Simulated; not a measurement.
# AlFH4O2Si: molecular dynamics, part 2 of 2

The plan is to follow the molecule's vibrations and see whether its bonds hold. The start is relaxed first. Runs: 100 steps of 0.25 fs under a Langevin thermostat at 3000 K; 100 steps of 0.5 fs under a Nosé-Hoover thermostat at 400 K; 100 steps of 0.5 fs at constant energy, with velocities drawn for 100 K.

RKS revPBE/def2-SVP. Earlier steps stand in the parts before.

### Step 10. Positions and forces

Positions (Å) and forces (eV/Å):

```xyz
9
time_fs=6.0 T=201 dE=0.1809
Al   -0.213   -0.217    0.031    1.585   -0.151    0.721
F    -0.154    0.412    1.586   -0.087    0.054    0.012
O     1.217   -0.873   -0.607    0.913    0.037   -0.598
Si    2.566   -1.523   -1.402   -1.007   -0.977   -0.048
H     2.086   -2.701   -2.270    0.078    0.455    0.142
H     3.379   -0.640   -2.316   -0.220    0.320    0.231
H     3.454   -2.182   -0.400    0.247    0.170    0.237
O    -1.630   -0.250   -0.850   -2.232    0.566    0.127
H    -2.400    0.124   -0.334    0.723   -0.474   -0.824
9
time_fs=12.5 T=140 dE=0.2364
Al   -0.213   -0.207    0.032    1.759   -0.398    0.353
F    -0.166    0.417    1.581   -0.108    0.155    0.193
O     1.234   -0.879   -0.578    0.802    0.267   -0.609
Si    2.566   -1.524   -1.418   -0.403   -0.645    1.142
H     2.024   -2.580   -2.291   -0.200   -0.358   -0.523
H     3.459   -0.670   -2.290   -0.292    0.368    0.303
H     3.429   -2.288   -0.397   -0.129    0.487   -0.289
O    -1.635   -0.261   -0.852   -0.777   -0.010   -0.528
H    -2.356    0.084   -0.310   -0.652    0.134   -0.042
9
time_fs=19.0 T=293 dE=0.1006
Al   -0.188   -0.203    0.037    0.230   -0.520   -0.580
F    -0.179    0.425    1.581   -0.025    0.199    0.311
O     1.270   -0.878   -0.562   -0.056    0.436   -0.138
Si    2.556   -1.535   -1.421   -1.157   -0.366   -0.487
H     1.930   -2.519   -2.443    0.455    0.370    0.343
H     3.431   -0.556   -2.156   -0.150    0.190    0.029
H     3.397   -2.253   -0.455    0.451   -0.388    0.351
O    -1.665   -0.269   -0.861    1.228   -0.285   -0.266
H    -2.430    0.041   -0.384   -0.976    0.364    0.437
9
time_fs=25.0 T=259 dE=0.1341
Al   -0.161   -0.206    0.037   -1.102   -0.284   -0.583
F    -0.193    0.436    1.586    0.078    0.062    0.018
O     1.303   -0.869   -0.552   -0.806    0.272    0.293
Si    2.536   -1.550   -1.427    0.759    0.600    0.468
H     1.966   -2.385   -2.517    0.061   -0.326   -0.188
H     3.346   -0.394   -2.011   -0.080   -0.357   -0.048
H     3.466   -2.298   -0.452   -0.367    0.037   -0.488
O    -1.687   -0.275   -0.865    0.342    0.252    0.817
H    -2.555    0.014   -0.475    1.115   -0.257   -0.288
9
time_fs=31.0 T=179 dE=0.2088
Al   -0.147   -0.213    0.029   -1.751    0.120    0.047
F    -0.205    0.448    1.591    0.148   -0.148   -0.459
O     1.320   -0.853   -0.535   -0.845   -0.206    0.316
Si    2.523   -1.558   -1.429    0.432    0.829   -0.276
H     2.035   -2.329   -2.627   -0.054   -0.132    0.136
H     3.248   -0.328   -1.891    0.404   -0.160   -0.340
H     3.450   -2.358   -0.567   -0.062   -0.249    0.040
O    -1.684   -0.281   -0.859    1.196   -0.043    0.415
H    -2.574   -0.016   -0.556    0.533   -0.010    0.120
9
time_fs=37.5 T=216 dE=0.1787
Al   -0.156   -0.218    0.021   -1.070    0.380    0.876
F    -0.215    0.458    1.588    0.138   -0.242   -0.662
O     1.319   -0.842   -0.511   -0.117   -0.628   -0.149
Si    2.514   -1.556   -1.434    0.334    0.568   -0.584
H     2.084   -2.315   -2.693   -0.214    0.208    0.405
H     3.279   -0.330   -1.875    0.306   -0.270   -0.150
H     3.402   -2.509   -0.683   -0.128    0.058    0.223
O    -1.647   -0.290   -0.845    1.931   -0.544   -0.522
H    -2.505   -0.021   -0.563   -1.180    0.470    0.564
9
time_fs=44.0 T=289 dE=0.1173
Al   -0.179   -0.218    0.027    1.245    0.132    1.310
F    -0.223    0.463    1.571    0.053   -0.046   -0.211
O     1.315   -0.845   -0.490    0.260   -0.407   -0.450
Si    2.511   -1.545   -1.446    0.463    0.219    0.562
H     2.036   -2.251   -2.654   -0.493   -0.124   -0.433
H     3.427   -0.432   -1.917   -0.020   -0.168    0.126
H     3.308   -2.635   -0.716   -0.256    0.498    0.049
O    -1.593   -0.304   -0.837   -1.015   -0.191   -1.002
H    -2.436    0.015   -0.496   -0.237    0.086    0.049
9
time_fs=50.0 T=238 dE=0.1706
Al   -0.186   -0.217    0.048    2.218   -0.441    0.388
F    -0.229    0.468    1.552   -0.019    0.379    0.744
O     1.315   -0.856   -0.479    0.169    0.179   -0.306
Si    2.511   -1.532   -1.454   -1.137   -0.278   -0.586
H     1.855   -2.198   -2.698    0.311    0.413    0.475
H     3.571   -0.580   -1.925   -0.069    0.241    0.076
H     3.152   -2.625   -0.708    0.373   -0.409    0.383
O    -1.567   -0.321   -0.849   -2.759    0.433   -0.509
H    -2.390    0.062   -0.432    0.913   -0.516   -0.664
```

Reading of run 2. Against a set 400 K the second half averages 227 K with a spread of 47 K; 19 meV/atom has gone into potential energy, and a thermostat that acts over some 100 fs has not made it up in 50 fs. The conserved energy strays from its start by at most 0.13 meV/atom, 0.5 % of the mean kinetic energy, so a step of 0.5 fs is short enough over this time. The bonds all hold.

### Step 11. Run 3

100 steps of 0.5 fs at constant energy, with velocities drawn for 100 K, from the relaxed start.

Input file input.yaml:

```yaml
crystal:
  periodic: [false, false, false]
  atoms:
    - { symbol: Al, position_ang: [-0.193728, -0.228073, 0.037802] }
    - { symbol: F, position_ang: [-0.144371, 0.40932, 1.590251] }
    - { symbol: O, position_ang: [1.220363, -0.86659, -0.647092] }
    - { symbol: Si, position_ang: [2.556031, -1.532833, -1.386643] }
    - { symbol: H, position_ang: [2.152059, -2.706669, -2.240336] }
    - { symbol: H, position_ang: [3.228215, -0.505283, -2.259517] }
    - { symbol: H, position_ang: [3.540424, -2.007448, -0.349878] }
    - { symbol: O, position_ang: [-1.654988, -0.236355, -0.855251] }
    - { symbol: H, position_ang: [-2.469306, 0.125731, -0.470936] }
basis:
  gaussian: { orbitals: def2-SVP }
hamiltonian:
  xc: revpbe
md:
  timestep: 0.5
  n_steps: 100
  ensemble: nve
  temperature: 100.0
  initial_velocities: maxwell_boltzmann
  seed: 458321
```

On the command line:

```bash
> dft run input.yaml --threads 2 --pin off --max-ram 3072MiB --backend cpu --events-out ev --progress --plain --runs-dir out
```

Standard output, cut to the lines that bear on the results:

```text
Warning: RAYON_NUM_THREADS=2 ignored (pool sized by the plan → 2); use --threads N
[...]
Functional definition: revPBE
[...]
1055 factors; their error is unknown
[...]
mean field -21340.84962496 eV, -784.2617583697 hartree, gradient 3.7e-5 eV, S^2 0.000000; 0 other end points of the search recorded, 0 dependent functions left out
[...]
reference -21340.84967972 eV, -784.2617603823 hartree; 28, 28 occupied and 70, 70 virtual orbitals, 1055 factors
md step     0: t =     0.00 fs  T =   100.0 K  F+E_penalty+E_count = -21340.84962496 eV  E_kin = 0.090482 eV  conserved = -21340.75914296 eV  (26 SCF iters)
[...]
md step    12: t =     6.00 fs  T =    59.3 K  F+E_penalty+E_count = -21340.81252209 eV  E_kin = 0.053677 eV  conserved = -21340.75884504 eV  (30 SCF iters)
[...]
md step    24: t =    12.00 fs  T =    42.8 K  F+E_penalty+E_count = -21340.79766419 eV  E_kin = 0.038707 eV  conserved = -21340.75895753 eV  (30 SCF iters)
[...]
md step    36: t =    18.00 fs  T =    59.3 K  F+E_penalty+E_count = -21340.81267107 eV  E_kin = 0.053621 eV  conserved = -21340.75904972 eV  (29 SCF iters)
[...]
md step    48: t =    24.00 fs  T =    48.4 K  F+E_penalty+E_count = -21340.80264979 eV  E_kin = 0.043809 eV  conserved = -21340.75884083 eV  (23 SCF iters)
md step    49: t =    24.50 fs  T =    48.6 K  F+E_penalty+E_count = -21340.80288737 eV  E_kin = 0.044008 eV  conserved = -21340.75887945 eV  (23 SCF iters)
```

### Step 12. The log goes on: dynamics from the start

Output, continued, cut to the lines that bear on the results:

```text
md step    50: t =    25.00 fs  T =    50.1 K  F+E_penalty+E_count = -21340.80425198 eV  E_kin = 0.045299 eV  conserved = -21340.75895341 eV  (30 SCF iters)
[...]
md step    62: t =    31.00 fs  T =    54.8 K  F+E_penalty+E_count = -21340.80865321 eV  E_kin = 0.049616 eV  conserved = -21340.75903719 eV  (30 SCF iters)
[...]
md step    74: t =    37.00 fs  T =    52.2 K  F+E_penalty+E_count = -21340.80607911 eV  E_kin = 0.047252 eV  conserved = -21340.75882679 eV  (22 SCF iters)
[...]
md step    86: t =    43.00 fs  T =    51.7 K  F+E_penalty+E_count = -21340.80582573 eV  E_kin = 0.046809 eV  conserved = -21340.75901674 eV  (31 SCF iters)
[...]
md step    98: t =    49.00 fs  T =    51.1 K  F+E_penalty+E_count = -21340.80517326 eV  E_kin = 0.046250 eV  conserved = -21340.75892373 eV  (28 SCF iters)
[...]
Total energy: -21340.80213161 eV, -784.2600130214 hartree
Atom 0 at    -0.193509    -0.222399     0.078204 Å, force     0.308498    -0.087154    -0.502881 eV/Å
Atom 1 at    -0.187490     0.429590     1.621997 Å, force    -0.066158    -0.015058     0.056802 eV/Å
Atom 2 at     1.274942    -0.761349    -0.612998 Å, force     0.428391    -0.387199    -0.120827 eV/Å
Atom 3 at     2.528136    -1.569581    -1.422990 Å, force    -0.476091     0.925527     0.075484 eV/Å
Atom 4 at     1.965927    -2.603088    -2.343210 Å, force    -0.075755    -0.248071    -0.030504 eV/Å
Atom 5 at     3.292643    -0.580975    -2.293846 Å, force    -0.122372    -0.128121     0.209155 eV/Å
Atom 6 at     3.497050    -2.182940    -0.456388 Å, force    -0.025392    -0.081209     0.102109 eV/Å
Atom 7 at    -1.599512    -0.294955    -0.910774 Å, force    -0.749520     0.307702     0.533985 eV/Å
Atom 8 at    -2.466981     0.022989    -0.554186 Å, force     0.778398    -0.286417    -0.323323 eV/Å
Dipole moment:    -0.247190    -0.038724    -0.000182 e Å
```

Run time: 2.6 min. Hardware: 2 threads of Arm Neoverse V1, shared host; peak memory 0.13 GiB.

### Step 13. The trajectory

The trajectory, every 4 steps (energies from step 0):

| time (fs) | T (K) | potential energy change (meV/atom) | total energy change (meV/atom) |
| --- | --- | --- | --- |
| 0.0 | 100 | 0.0 | 0.00 |
| 2.0 | 85 | 1.6 | 0.03 |
| 4.0 | 80 | 2.1 | 0.01 |
| 6.0 | 59 | 4.1 | 0.03 |
| 8.0 | 55 | 4.6 | 0.01 |
| 10.0 | 42 | 5.9 | 0.03 |
| 12.0 | 43 | 5.8 | 0.02 |
| 14.0 | 49 | 5.1 | 0.02 |
| 16.0 | 54 | 4.6 | 0.02 |
| 18.0 | 59 | 4.1 | 0.01 |
| 20.0 | 53 | 4.8 | 0.03 |
| 22.0 | 60 | 4.0 | 0.01 |
| 24.0 | 48 | 5.2 | 0.03 |
| 26.0 | 52 | 4.9 | 0.01 |
| 28.0 | 42 | 5.8 | 0.04 |
| 30.0 | 55 | 4.5 | 0.01 |
| 32.0 | 49 | 5.1 | 0.03 |
| 34.0 | 54 | 4.6 | 0.02 |
| 36.0 | 54 | 4.6 | 0.02 |
| 38.0 | 58 | 4.3 | 0.02 |
| 40.0 | 55 | 4.5 | 0.02 |
| 42.0 | 47 | 5.4 | 0.03 |
| 44.0 | 53 | 4.7 | 0.01 |
| 46.0 | 48 | 5.2 | 0.03 |
| 48.0 | 56 | 4.4 | 0.01 |
| 50.0 | 48 | 5.3 | 0.04 |

time (fs), T (K) and a bar:
```
      0.0        100 ##############################
      2.0         85 #######################
      4.5         76 ###################
      6.5         56 #########
      8.5         54 ########
     11.0         37 
     13.0         49 ######
     15.0         49 ######
     17.5         61 ############
     19.5         51 #######
     21.5         61 ###########
     24.0         48 ######
     26.0         52 #######
     28.5         44 ###
     30.5         56 #########
     32.5         48 #####
     35.0         57 ##########
     37.0         52 #######
     39.0         61 ############
     41.5         46 ####
     43.5         53 ########
     45.5         48 #####
     48.0         56 #########
     50.0         48 #####
```

### Step 14. Positions and forces

Extended XYZ, with forces in eV/Å:

```xyz
9
time_fs=6.0 T=59 dE=0.0371
Al   -0.191   -0.235    0.051    0.234   -0.171   -0.511
F    -0.151    0.409    1.577    0.039    0.230    0.632
O     1.225   -0.849   -0.655   -0.224    0.040    0.332
Si    2.545   -1.536   -1.381    0.134    0.419   -0.526
H     2.087   -2.646   -2.282    0.078   -0.221    0.054
H     3.194   -0.491   -2.272    0.029   -0.148    0.138
H     3.553   -1.998   -0.370   -0.003   -0.122    0.048
O    -1.630   -0.244   -0.855   -1.007    0.333    0.090
H    -2.464    0.163   -0.516    0.720   -0.360   -0.257
9
time_fs=12.5 T=47 dE=0.0482
Al   -0.185   -0.244    0.058    0.045   -0.034   -0.471
F    -0.158    0.413    1.574    0.050    0.255    0.748
O     1.225   -0.830   -0.657    0.051   -0.110    0.287
Si    2.534   -1.536   -1.382    0.043   -0.145   -0.407
H     2.051   -2.646   -2.297    0.164   -0.019    0.228
H     3.179   -0.509   -2.252    0.230    0.143   -0.124
H     3.556   -2.029   -0.381   -0.167   -0.051   -0.048
O    -1.612   -0.251   -0.857   -0.160   -0.135   -0.334
H    -2.426    0.179   -0.570   -0.257    0.096    0.120
9
time_fs=19.0 T=53 dE=0.0432
Al   -0.179   -0.254    0.058   -0.399    0.393    0.135
F    -0.163    0.422    1.586    0.039    0.015    0.241
O     1.227   -0.813   -0.652    0.503   -0.286   -0.022
Si    2.524   -1.536   -1.389    0.332    0.272   -0.352
H     2.066   -2.673   -2.245   -0.067   -0.142   -0.138
H     3.232   -0.504   -2.255   -0.095   -0.207    0.132
H     3.508   -2.081   -0.397    0.033    0.005    0.150
O    -1.603   -0.258   -0.866    0.442   -0.433   -0.441
H    -2.402    0.188   -0.603   -0.788    0.383    0.294
9
time_fs=25.0 T=50 dE=0.0454
Al   -0.179   -0.258    0.061   -0.448    0.587    0.452
F    -0.168    0.431    1.603    0.025   -0.202   -0.237
O     1.239   -0.803   -0.647    0.314   -0.144   -0.067
Si    2.519   -1.534   -1.399    0.321   -0.692    0.119
H     2.069   -2.725   -2.225   -0.032    0.256   -0.051
H     3.266   -0.545   -2.233    0.034    0.103   -0.151
H     3.463   -2.124   -0.373   -0.020    0.154   -0.020
O    -1.601   -0.267   -0.880   -0.697    0.272    0.062
H    -2.420    0.201   -0.604    0.503   -0.334   -0.108
9
time_fs=31.0 T=55 dE=0.0410
Al   -0.183   -0.255    0.068   -0.112    0.438    0.175
F    -0.172    0.437    1.615   -0.005   -0.271   -0.401
O     1.256   -0.797   -0.643   -0.300    0.161    0.135
Si    2.518   -1.540   -1.409    0.452   -0.430    0.199
H     2.057   -2.712   -2.232   -0.081    0.082   -0.163
H     3.302   -0.567   -2.248   -0.078    0.006   -0.039
H     3.420   -2.123   -0.350    0.125    0.054   -0.043
O    -1.604   -0.275   -0.895   -0.348    0.214    0.237
H    -2.416    0.184   -0.594    0.346   -0.253   -0.100
9
time_fs=37.5 T=54 dE=0.0416
Al   -0.190   -0.245    0.077    0.191    0.140   -0.379
F    -0.176    0.437    1.621   -0.043   -0.188   -0.247
O     1.269   -0.786   -0.635   -0.452    0.179    0.188
Si    2.522   -1.551   -1.416    0.123    0.042    0.124
H     2.016   -2.665   -2.294    0.003   -0.028   -0.001
H     3.313   -0.588   -2.276   -0.108   -0.040    0.087
H     3.418   -2.105   -0.342    0.141   -0.112   -0.101
O    -1.607   -0.282   -0.908    0.899   -0.313    0.064
H    -2.402    0.136   -0.581   -0.754    0.320    0.264
9
time_fs=44.0 T=53 dE=0.0424
Al   -0.194   -0.233    0.082    0.266   -0.054   -0.657
F    -0.181    0.434    1.622   -0.067   -0.060   -0.001
O     1.272   -0.772   -0.624    0.050   -0.150   -0.006
Si    2.529   -1.562   -1.421   -0.531    0.160    0.304
H     1.978   -2.625   -2.353    0.093   -0.018    0.229
H     3.292   -0.610   -2.284    0.105    0.201   -0.054
H     3.465   -2.125   -0.377   -0.060   -0.108   -0.165
O    -1.605   -0.290   -0.913    0.404   -0.039    0.293
H    -2.426    0.083   -0.563   -0.260    0.068    0.058
9
time_fs=50.0 T=48 dE=0.0475
Al   -0.194   -0.222    0.078    0.308   -0.087   -0.503
F    -0.188    0.430    1.622   -0.066   -0.015    0.057
O     1.275   -0.761   -0.613    0.428   -0.387   -0.121
Si    2.528   -1.570   -1.423   -0.476    0.925    0.075
H     1.966   -2.603   -2.343   -0.076   -0.248   -0.030
H     3.293   -0.581   -2.294   -0.122   -0.128    0.209
H     3.497   -2.183   -0.456   -0.025   -0.081    0.102
O    -1.599   -0.295   -0.911   -0.750    0.308    0.534
H    -2.467    0.023   -0.554    0.778   -0.286   -0.323
```

On run 3: The temperature starts at 100 K and averages 52 K in the second half, where it ranges from 42 to 61 K. About half is expected from a start at a minimum: kinetic energy passes into potential energy until both shares match. The total energy strays from its start by at most 0.04 meV/atom, 0.7 % of the mean kinetic energy, so a step of 0.5 fs is short enough over this time. The bonds all hold.

### Step 15. Results

This closing draws on all 2 parts.

| quantity | value |
| --- | --- |
| relaxation of the start | 11 moves, 0.459 eV lower |
| run 1: length | 100 steps of 0.25 fs |
| run 1: temperature, first and last step | 2667 and 1583 K |
| run 1: temperature, second half | mean 1747 K, from 1231 to 2192 K |
| run 1: potential energy, second half | +188 meV/atom from this run's first step |
| run 1: bonds formed or broken | 0 |
| run 2: length | 100 steps of 0.5 fs |
| run 2: temperature, first and last step | 400 and 238 K |
| run 2: temperature, second half | mean 227 K, from 142 to 292 K |
| run 2: potential energy, second half | +19 meV/atom from this run's first step |
| run 2: largest change of the conserved energy | 0.13 meV/atom |
| run 2: bonds formed or broken | 0 |
| run 3: length | 100 steps of 0.5 fs |
| run 3: temperature, first and last step | 100 and 48 K |
| run 3: temperature, second half | mean 52 K, from 42 to 61 K |
| run 3: potential energy, second half | +5 meV/atom from this run's first step |
| run 3: largest change of the total energy | 0.04 meV/atom |
| run 3: bonds formed or broken | 0 |

What this shows: Mean temperatures of the second halves: 1747 K, 227 K, 52 K. No bond formed or broke in any run. Averages from a run of 50 fs with 9 atoms are rough. The nuclei move classically, without zero-point motion, which matters most for hydrogen.
